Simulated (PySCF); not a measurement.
# C₃H₈BFO: core binding energies at several levels of theory, part 2 of 3

PySCF 2.14.0. Atoms count from 0. Earlier steps stand in the parts before.

### 6 Core-electron binding energies: PBE, X2C

The job: settings as JSON, then the geometry in Å.

```
{"job": {"kind": "xps", "xc": "PBE"}, "charge": 0, "multiplicity": 1}
C     -2.085459     0.427598    -0.581317
C     -1.083835    -0.395277     0.202261
C     -1.328306    -1.888003     0.098115
O      0.216841    -0.105049    -0.315240
B      1.295823     0.061818     0.457224
F      1.206499    -0.041123     1.783857
H     -3.102707     0.267342    -0.194933
H     -1.850337     1.499203    -0.506829
H     -2.067142     0.144766    -1.644830
H     -1.115139    -0.098864     1.264503
H     -0.583169    -2.447390     0.682869
H     -2.326905    -2.144331     0.481735
H     -1.262950    -2.214622    -0.951056
H      2.360458     0.312616    -0.047976
```

Method: delta-SCF UKS PBE, pcX-2 on the ionised atom, pcseg-1 elsewhere, spin-free X2C.

Output:

```text
ground state, core basis on atom 0 (C), 155 functions
  cycle   1  E = -318.79167442  |g| = 7.66e-01
  cycle   2  E = -318.45355523  |g| = 1.50e+00
  cycle   3  E = -318.89956231  |g| = 2.67e-01
  cycle   4  E = -318.91329129  |g| = 6.71e-02
  cycle   5  E = -318.91395209  |g| = 2.87e-02
  cycle   6  E = -318.91409952  |g| = 7.34e-03
  cycle   7  E = -318.91411149  |g| = 1.58e-03
  cycle   8  E = -318.91411150  |g| = 3.77e-04
  E(ground) = -318.91431614 Eh
hole in C 1s of atom 0
  cycle   1  E = -307.70705287  |g| = 1.52e+00
  cycle   2  E = -306.88788376  |g| = 1.95e+00
  cycle   3  E = -308.21030096  |g| = 3.32e-01
  cycle   4  E = -308.24357573  |g| = 1.78e-01
  cycle   5  E = -308.25436762  |g| = 6.17e-02
  cycle   6  E = -308.25564162  |g| = 2.08e-02
  cycle   7  E = -308.25580656  |g| = 4.79e-03
  cycle   8  E = -308.25581493  |g| = 2.08e-03
  cycle   9  E = -308.25581595  |g| = 5.58e-04
  cycle  10  E = -308.25581579  |g| = 1.61e-04
  E(ion) = -308.25599136 Eh   <S^2> = 0.7603   hole on atom = 1.000   binding energy = 290.028 eV
ground state, core basis on atom 1 (C), 155 functions
  cycle   1  E = -318.91708175  |g| = 7.44e-02
  cycle   2  E = -318.91691096  |g| = 3.49e-02
  cycle   3  E = -318.91687640  |g| = 3.67e-02
  cycle   4  E = -318.91718828  |g| = 5.32e-03
  cycle   5  E = -318.91719418  |g| = 8.80e-04
  cycle   6  E = -318.91719308  |g| = 1.87e-04
  E(ground) = -318.91734930 Eh
hole in C 1s of atom 1
  cycle   1  E = -307.64427745  |g| = 1.53e+00
  cycle   2  E = -305.20192465  |g| = 2.74e+00
  cycle   3  E = -308.03204240  |g| = 6.22e-01
  cycle   4  E = -308.08614586  |g| = 5.64e-01
  cycle   5  E = -308.19264000  |g| = 1.37e-01
  cycle   6  E = -308.19996788  |g| = 3.91e-02
  cycle   7  E = -308.20051804  |g| = 1.54e-02
  cycle   8  E = -308.20059455  |g| = 3.43e-03
  cycle   9  E = -308.20059880  |g| = 1.10e-03
  cycle  10  E = -308.20059997  |g| = 2.92e-04
  E(ion) = -308.20079307 Eh   <S^2> = 0.7623   hole on atom = 1.000   binding energy = 291.612 eV
ground state, core basis on atom 3 (O), 155 functions
  cycle   1  E = -318.94272786  |g| = 1.15e-01
  cycle   2  E = -318.94175557  |g| = 8.40e-02
  cycle   3  E = -318.94155487  |g| = 9.12e-02
  cycle   4  E = -318.94295108  |g| = 9.23e-03
  cycle   5  E = -318.94297003  |g| = 1.14e-03
  cycle   6  E = -318.94296925  |g| = 3.71e-04
  E(ground) = -318.94324248 Eh
hole in O 1s of atom 3
  cycle   1  E = -298.35567773  |g| = 2.26e+00
  cycle   2  E = -297.36572995  |g| = 2.59e+00
  cycle   3  E = -299.04324586  |g| = 6.14e-01
  cycle   4  E = -299.07805219  |g| = 5.38e-01
  cycle   5  E = -299.17328281  |g| = 1.10e-01
  cycle   6  E = -299.17707838  |g| = 3.87e-02
  cycle   7  E = -299.17771150  |g| = 6.43e-03
  cycle   8  E = -299.17772817  |g| = 1.31e-03
  cycle   9  E = -299.17772860  |g| = 3.31e-04
  E(ion) = -299.17790022 Eh   <S^2> = 0.7567   hole on atom = 1.000   binding energy = 537.842 eV
ground state, core basis on atom 4 (B), 155 functions
  cycle   1  E = -318.91439282  |g| = 8.13e-02
  cycle   2  E = -318.91203526  |g| = 1.27e-01
  cycle   3  E = -318.91486537  |g| = 3.01e-02
  cycle   4  E = -318.91500135  |g| = 1.48e-02
  cycle   5  E = -318.91503692  |g| = 2.04e-03
  cycle   6  E = -318.91503958  |g| = 2.20e-04
  E(ground) = -318.91547945 Eh
hole in B 1s of atom 4
  cycle   1  E = -311.27556842  |g| = 1.18e+00
  cycle   2  E = -309.23903349  |g| = 2.04e+00
  cycle   3  E = -311.49846646  |g| = 5.50e-01
  cycle   4  E = -311.63750100  |g| = 2.49e-01
  cycle   5  E = -311.66040536  |g| = 1.41e-01
  cycle   6  E = -311.66399494  |g| = 1.04e-01
  cycle   7  E = -311.66827693  |g| = 2.33e-02
  cycle   8  E = -311.66848435  |g| = 5.56e-03
  cycle   9  E = -311.66849825  |g| = 1.61e-03
  cycle  10  E = -311.66850052  |g| = 1.09e-03
  cycle  11  E = -311.66850204  |g| = 3.22e-04
  E(ion) = -311.66888022 Eh   <S^2> = 0.7776   hole on atom = 1.000   binding energy = 197.190 eV
ground state, core basis on atom 5 (F), 155 functions
  cycle   1  E = -318.96434057  |g| = 1.40e-01
  cycle   2  E = -318.96357782  |g| = 8.10e-02
  cycle   3  E = -318.96289691  |g| = 1.03e-01
  cycle   4  E = -318.96457324  |g| = 1.26e-02
  cycle   5  E = -318.96460400  |g| = 2.68e-03
  cycle   6  E = -318.96460524  |g| = 2.76e-04
  E(ground) = -318.96478482 Eh
hole in F 1s of atom 5
  cycle   1  E = -292.64498069  |g| = 2.61e+00
  cycle   2  E = -292.28723686  |g| = 2.41e+00
  cycle   3  E = -293.32757576  |g| = 7.44e-01
  cycle   4  E = -293.29498023  |g| = 7.86e-01
  cycle   5  E = -293.54072689  |g| = 4.84e-02
  cycle   6  E = -293.54160540  |g| = 2.51e-02
  cycle   7  E = -293.54188125  |g| = 7.94e-03
  cycle   8  E = -293.54191412  |g| = 1.85e-03
  cycle   9  E = -293.54191607  |g| = 4.48e-04
  E(ion) = -293.54221606 Eh   <S^2> = 0.7539   hole on atom = 1.000   binding energy = 691.783 eV
```

Wall time 24 s (1 thread of Arm Neoverse V1, shared host); peak memory 0.55 GiB.

Binding energies by hole, beside the orbital energy of the ground state; the difference holds orbital relaxation and, for a density functional, its self-interaction error:

```csv
hole,stands for,environment,ΔSCF (eV),−ε (eV),⟨S²⟩
C1s on C0,"C0, C2",methyl carbon,290.03,269.1,0.760
C1s on C1,C1,sp3 CH bonded to O,291.61,270.9,0.762
O1s on O3,O3,"oxygen bonded to C, B",537.84,511.2,0.757
B1s on B4,B4,"boron bonded to F, O, H",197.19,178.5,0.778
F1s on F5,F5,fluorine bonded to B,691.78,660.6,0.754
```

Each hole run stands for the others of its class of like atoms.

### 7 Core holes by ΔSCF: HF, X2C

The job, as its differences from that of step 6:

```diff
@@ -1,2 +1,2 @@
-{"job": {"kind": "xps", "xc": "PBE"}, "charge": 0, "multiplicity": 1}
+{"job": {"kind": "xps", "xc": "HF"}, "charge": 0, "multiplicity": 1}
 C     -2.085459     0.427598    -0.581317
```

Level: delta-SCF UKS HF, pcX-2 on the ionised atom, pcseg-1 elsewhere, spin-free X2C.

Output:

```text
ground state, core basis on atom 0 (C), 155 functions
  cycle   1  E = -317.37336329  |g| = 6.44e-01
  cycle   2  E = -317.45863795  |g| = 3.28e-01
  cycle   3  E = -317.47796338  |g| = 6.80e-02
  cycle   4  E = -317.47929076  |g| = 1.33e-02
  cycle   5  E = -317.47934014  |g| = 4.07e-03
  cycle   6  E = -317.47934434  |g| = 1.12e-03
  cycle   7  E = -317.47934476  |g| = 2.85e-04
  E(ground) = -317.47934476 Eh
hole in C 1s of atom 0
  cycle   1  E = -306.24932182  |g| = 1.49e+00
  cycle   2  E = -306.61732460  |g| = 7.31e-01
  cycle   3  E = -306.79054315  |g| = 9.86e-02
  cycle   4  E = -306.79457641  |g| = 2.21e-02
  cycle   5  E = -306.79509154  |g| = 1.51e-02
  cycle   6  E = -306.79545739  |g| = 8.30e-03
  cycle   7  E = -306.79562058  |g| = 2.59e-03
  cycle   8  E = -306.79563350  |g| = 8.70e-04
  cycle   9  E = -306.79563453  |g| = 2.90e-04
  E(ion) = -306.79563453 Eh   <S^2> = 0.7849   hole on atom = 1.000   binding energy = 290.719 eV
ground state, core basis on atom 1 (C), 155 functions
  cycle   1  E = -317.48523501  |g| = 3.14e-02
  cycle   2  E = -317.48535831  |g| = 5.85e-03
  cycle   3  E = -317.48536553  |g| = 2.38e-03
  cycle   4  E = -317.48536693  |g| = 3.20e-04
  E(ground) = -317.48536693 Eh
hole in C 1s of atom 1
  cycle   1  E = -306.18450165  |g| = 1.50e+00
  cycle   2  E = -306.49801847  |g| = 8.46e-01
  cycle   3  E = -306.73040771  |g| = 1.36e-01
  cycle   4  E = -306.73798113  |g| = 3.51e-02
  cycle   5  E = -306.73876019  |g| = 1.90e-02
  cycle   6  E = -306.73926433  |g| = 1.19e-02
  cycle   7  E = -306.73965847  |g| = 5.34e-03
  cycle   8  E = -306.73973896  |g| = 2.29e-03
  cycle   9  E = -306.73974844  |g| = 1.22e-03
  cycle  10  E = -306.73975161  |g| = 6.06e-04
  cycle  11  E = -306.73975258  |g| = 1.68e-04
  E(ion) = -306.73975258 Eh   <S^2> = 0.7969   hole on atom = 1.000   binding energy = 292.403 eV
ground state, core basis on atom 3 (O), 155 functions
  cycle   1  E = -317.51292107  |g| = 3.74e-02
  cycle   2  E = -317.51303887  |g| = 8.27e-03
  cycle   3  E = -317.51304944  |g| = 4.57e-03
  cycle   4  E = -317.51305296  |g| = 5.35e-04
  cycle   5  E = -317.51305307  |g| = 2.37e-04
  E(ground) = -317.51305307 Eh
hole in O 1s of atom 3
  cycle   1  E = -296.92622582  |g| = 2.21e+00
  cycle   2  E = -297.44707616  |g| = 1.17e+00
  cycle   3  E = -297.73731219  |g| = 1.10e-01
  cycle   4  E = -297.74080802  |g| = 2.61e-02
  cycle   5  E = -297.74117198  |g| = 1.42e-02
  cycle   6  E = -297.74133990  |g| = 5.23e-03
  cycle   7  E = -297.74136979  |g| = 1.55e-03
  cycle   8  E = -297.74137255  |g| = 5.23e-04
  cycle   9  E = -297.74137285  |g| = 1.65e-04
  E(ion) = -297.74137285 Eh   <S^2> = 0.7682   hole on atom = 1.000   binding energy = 538.015 eV
ground state, core basis on atom 4 (B), 155 functions
  cycle   1  E = -317.48135404  |g| = 4.69e-02
  cycle   2  E = -317.48161059  |g| = 2.59e-02
  cycle   3  E = -317.48172287  |g| = 4.00e-03
  cycle   4  E = -317.48172630  |g| = 6.31e-04
  cycle   5  E = -317.48172641  |g| = 2.76e-04
  E(ground) = -317.48172641 Eh
hole in B 1s of atom 4
  cycle   1  E = -309.80947708  |g| = 1.15e+00
  cycle   2  E = -310.09882537  |g| = 4.50e-01
  cycle   3  E = -310.16482931  |g| = 1.61e-01
  cycle   4  E = -310.17404880  |g| = 3.65e-02
  cycle   5  E = -310.17485125  |g| = 1.52e-02
  cycle   6  E = -310.17521061  |g| = 1.15e-02
  cycle   7  E = -310.17550900  |g| = 8.01e-03
  cycle   8  E = -310.17580907  |g| = 6.12e-03
  cycle   9  E = -310.17604363  |g| = 4.72e-03
  cycle  10  E = -310.17623622  |g| = 3.33e-03
  cycle  11  E = -310.17635086  |g| = 1.52e-03
  cycle  12  E = -310.17636232  |g| = 6.24e-04
  cycle  13  E = -310.17636418  |g| = 2.11e-04
  E(ion) = -310.17636418 Eh   <S^2> = 0.8462   hole on atom = 1.000   binding energy = 198.789 eV
ground state, core basis on atom 5 (F), 155 functions
  cycle   1  E = -317.53391131  |g| = 3.78e-02
  cycle   2  E = -317.53399695  |g| = 7.45e-03
  cycle   3  E = -317.53400399  |g| = 4.15e-03
  cycle   4  E = -317.53400662  |g| = 5.58e-04
  cycle   5  E = -317.53400675  |g| = 1.78e-04
  E(ground) = -317.53400675 Eh
hole in F 1s of atom 5
  cycle   1  E = -291.21699176  |g| = 2.56e+00
  cycle   2  E = -291.88581816  |g| = 1.14e+00
  cycle   3  E = -292.09197578  |g| = 8.48e-02
  cycle   4  E = -292.09369581  |g| = 2.84e-02
  cycle   5  E = -292.09400050  |g| = 1.23e-02
  cycle   6  E = -292.09409620  |g| = 3.23e-03
  cycle   7  E = -292.09410430  |g| = 6.20e-04
  cycle   8  E = -292.09410473  |g| = 2.65e-04
  E(ion) = -292.09410473 Eh   <S^2> = 0.7604   hole on atom = 1.000   binding energy = 692.255 eV
```

Run time: 24 s. Hardware: 1 thread of Arm Neoverse V1, shared host; peak memory 0.55 GiB.

Binding energies by hole, beside the orbital energy of the ground state; the difference holds orbital relaxation and, for a density functional, its self-interaction error:

```csv
hole,stands for,environment,ΔSCF (eV),−ε (eV),⟨S²⟩
C1s on C0,"C0, C2",methyl carbon,290.72,305.6,0.785
C1s on C1,C1,sp3 CH bonded to O,292.40,307.5,0.797
O1s on O3,O3,"oxygen bonded to C, B",538.01,560.2,0.768
B1s on B4,B4,"boron bonded to F, O, H",198.79,208.8,0.846
F1s on F5,F5,fluorine bonded to B,692.25,716.1,0.760
```

Each hole run stands for the others of its class of like atoms.

### 8 Core-electron binding energies: SCAN, X2C

The job, as its differences from that of step 7:

```diff
@@ -1,2 +1,2 @@
-{"job": {"kind": "xps", "xc": "HF"}, "charge": 0, "multiplicity": 1}
+{"job": {"kind": "xps", "basis": "pcX-1"}, "charge": 0, "multiplicity": 1}
 C     -2.085459     0.427598    -0.581317
```

Method: delta-SCF UKS SCAN, pcX-1 on the ionised atom, pcseg-1 elsewhere, spin-free X2C.

Output:

```text
ground state, core basis on atom 0 (C), 134 functions
  cycle   1  E = -319.04645794  |g| = 7.35e-01
  cycle   2  E = -318.85973831  |g| = 1.23e+00
  cycle   3  E = -319.14664201  |g| = 1.85e-01
  cycle   4  E = -319.15323628  |g| = 5.29e-02
  cycle   5  E = -319.15364441  |g| = 2.33e-02
  cycle   6  E = -319.15373808  |g| = 5.34e-03
  cycle   7  E = -319.15374390  |g| = 1.27e-03
  cycle   8  E = -319.15374435  |g| = 4.21e-04
  E(ground) = -319.16051809 Eh
hole in C 1s of atom 0
  cycle   1  E = -307.91357772  |g| = 1.50e+00
  cycle   2  E = -307.41276330  |g| = 1.69e+00
  cycle   3  E = -308.42732943  |g| = 3.14e-01
  cycle   4  E = -308.45958156  |g| = 1.21e-01
  cycle   5  E = -308.46414587  |g| = 5.59e-02
  cycle   6  E = -308.46521517  |g| = 1.61e-02
  cycle   7  E = -308.46531582  |g| = 4.86e-03
  cycle   8  E = -308.46532625  |g| = 2.47e-03
  cycle   9  E = -308.46532898  |g| = 9.59e-04
  cycle  10  E = -308.46532975  |g| = 4.01e-04
  E(ion) = -308.47124932 Eh   <S^2> = 0.7670   hole on atom = 1.000   binding energy = 290.870 eV
ground state, core basis on atom 1 (C), 134 functions
  cycle   1  E = -319.15415078  |g| = 4.54e-02
  cycle   2  E = -319.15386655  |g| = 5.51e-02
  cycle   3  E = -319.15460087  |g| = 3.27e-03
  cycle   4  E = -319.15460348  |g| = 2.22e-03
  cycle   5  E = -319.15460356  |g| = 5.05e-04
  cycle   6  E = -319.15460395  |g| = 9.90e-05
  E(ground) = -319.16073526 Eh
hole in C 1s of atom 1
  cycle   1  E = -307.84652704  |g| = 1.51e+00
  cycle   2  E = -306.22950204  |g| = 2.34e+00
  cycle   3  E = -308.30626226  |g| = 4.79e-01
  cycle   4  E = -308.36035540  |g| = 3.54e-01
  cycle   5  E = -308.40083660  |g| = 1.16e-01
  cycle   6  E = -308.40571885  |g| = 2.19e-02
  cycle   7  E = -308.40591458  |g| = 9.02e-03
  cycle   8  E = -308.40595155  |g| = 4.35e-03
  cycle   9  E = -308.40596445  |g| = 1.73e-03
  cycle  10  E = -308.40596703  |g| = 9.07e-04
  cycle  11  E = -308.40596818  |g| = 2.18e-04
  E(ion) = -308.41149982 Eh   <S^2> = 0.7737   hole on atom = 1.000   binding energy = 292.502 eV
ground state, core basis on atom 3 (O), 134 functions
  cycle   1  E = -319.15602903  |g| = 3.70e-02
  cycle   2  E = -319.15572688  |g| = 4.80e-02
  cycle   3  E = -319.15624430  |g| = 1.07e-02
  cycle   4  E = -319.15625660  |g| = 7.21e-03
  cycle   5  E = -319.15626369  |g| = 6.05e-04
  cycle   6  E = -319.15626377  |g| = 1.87e-04
  E(ground) = -319.16024424 Eh
hole in O 1s of atom 3
  cycle   1  E = -298.53805026  |g| = 2.22e+00
  cycle   2  E = -297.95693584  |g| = 2.26e+00
  cycle   3  E = -299.25193750  |g| = 5.43e-01
  cycle   4  E = -299.29852596  |g| = 3.95e-01
  cycle   5  E = -299.34830267  |g| = 7.58e-02
  cycle   6  E = -299.35010260  |g| = 2.36e-02
  cycle   7  E = -299.35035033  |g| = 5.48e-03
  cycle   8  E = -299.35036218  |g| = 1.56e-03
  cycle   9  E = -299.35036453  |g| = 5.13e-04
  cycle  10  E = -299.35036454  |g| = 2.59e-04
  E(ion) = -299.35512930 Eh   <S^2> = 0.7614   hole on atom = 1.000   binding energy = 538.925 eV
ground state, core basis on atom 4 (B), 134 functions
  cycle   1  E = -319.15422926  |g| = 3.67e-02
  cycle   2  E = -319.15384955  |g| = 5.50e-02
  cycle   3  E = -319.15438890  |g| = 1.12e-02
  cycle   4  E = -319.15441211  |g| = 3.51e-03
  cycle   5  E = -319.15441370  |g| = 1.03e-03
  cycle   6  E = -319.15441282  |g| = 1.49e-04
  E(ground) = -319.16266056 Eh
hole in B 1s of atom 4
  cycle   1  E = -311.49131889  |g| = 1.16e+00
  cycle   2  E = -309.81343279  |g| = 1.82e+00
  cycle   3  E = -311.70614156  |g| = 5.33e-01
  cycle   4  E = -311.84940304  |g| = 1.94e-01
  cycle   5  E = -311.86634942  |g| = 8.81e-02
  cycle   6  E = -311.86846362  |g| = 5.54e-02
  cycle   7  E = -311.86953612  |g| = 2.42e-02
  cycle   8  E = -311.86977305  |g| = 1.21e-02
  cycle   9  E = -311.86986415  |g| = 4.16e-03
  cycle  10  E = -311.86988874  |g| = 3.07e-03
  cycle  11  E = -311.86989797  |g| = 1.02e-03
  cycle  12  E = -311.86989901  |g| = 1.91e-04
  E(ion) = -311.87910768 Eh   <S^2> = 0.8002   hole on atom = 1.000   binding energy = 198.196 eV
ground state, core basis on atom 5 (F), 134 functions
  cycle   1  E = -319.15046973  |g| = 3.85e-02
  cycle   2  E = -319.15042591  |g| = 2.84e-02
  cycle   3  E = -319.15048331  |g| = 1.74e-02
  cycle   4  E = -319.15052233  |g| = 3.40e-03
  cycle   5  E = -319.15052427  |g| = 9.52e-04
  cycle   6  E = -319.15052304  |g| = 1.39e-04
  E(ground) = -319.16014073 Eh
hole in F 1s of atom 5
  cycle   1  E = -292.80624494  |g| = 2.57e+00
  cycle   2  E = -292.72845213  |g| = 2.10e+00
  cycle   3  E = -293.54796647  |g| = 5.67e-01
  cycle   4  E = -293.53615531  |g| = 5.80e-01
  cycle   5  E = -293.66967135  |g| = 3.76e-02
  cycle   6  E = -293.67021712  |g| = 1.20e-02
  cycle   7  E = -293.67028396  |g| = 4.27e-03
  cycle   8  E = -293.67029224  |g| = 1.41e-03
  cycle   9  E = -293.67029256  |g| = 3.34e-04
  E(ion) = -293.68655671 Eh   <S^2> = 0.7560   hole on atom = 1.000   binding energy = 693.172 eV
```

It took 35 s on 1 thread of Arm Neoverse V1, shared host; peak memory 0.55 GiB.

The holes in one table. −ε is the ground-state orbital energy:

```csv
hole,stands for,environment,ΔSCF (eV),−ε (eV),⟨S²⟩
C1s on C0,"C0, C2",methyl carbon,290.87,273.5,0.767
C1s on C1,C1,sp3 CH bonded to O,292.50,275.3,0.774
O1s on O3,O3,"oxygen bonded to C, B",538.92,517.0,0.761
B1s on B4,B4,"boron bonded to F, O, H",198.20,181.6,0.800
F1s on F5,F5,fluorine bonded to B,693.17,666.3,0.756
```

Each hole run stands for the others of its class of like atoms.

[end of part 2 of 3]
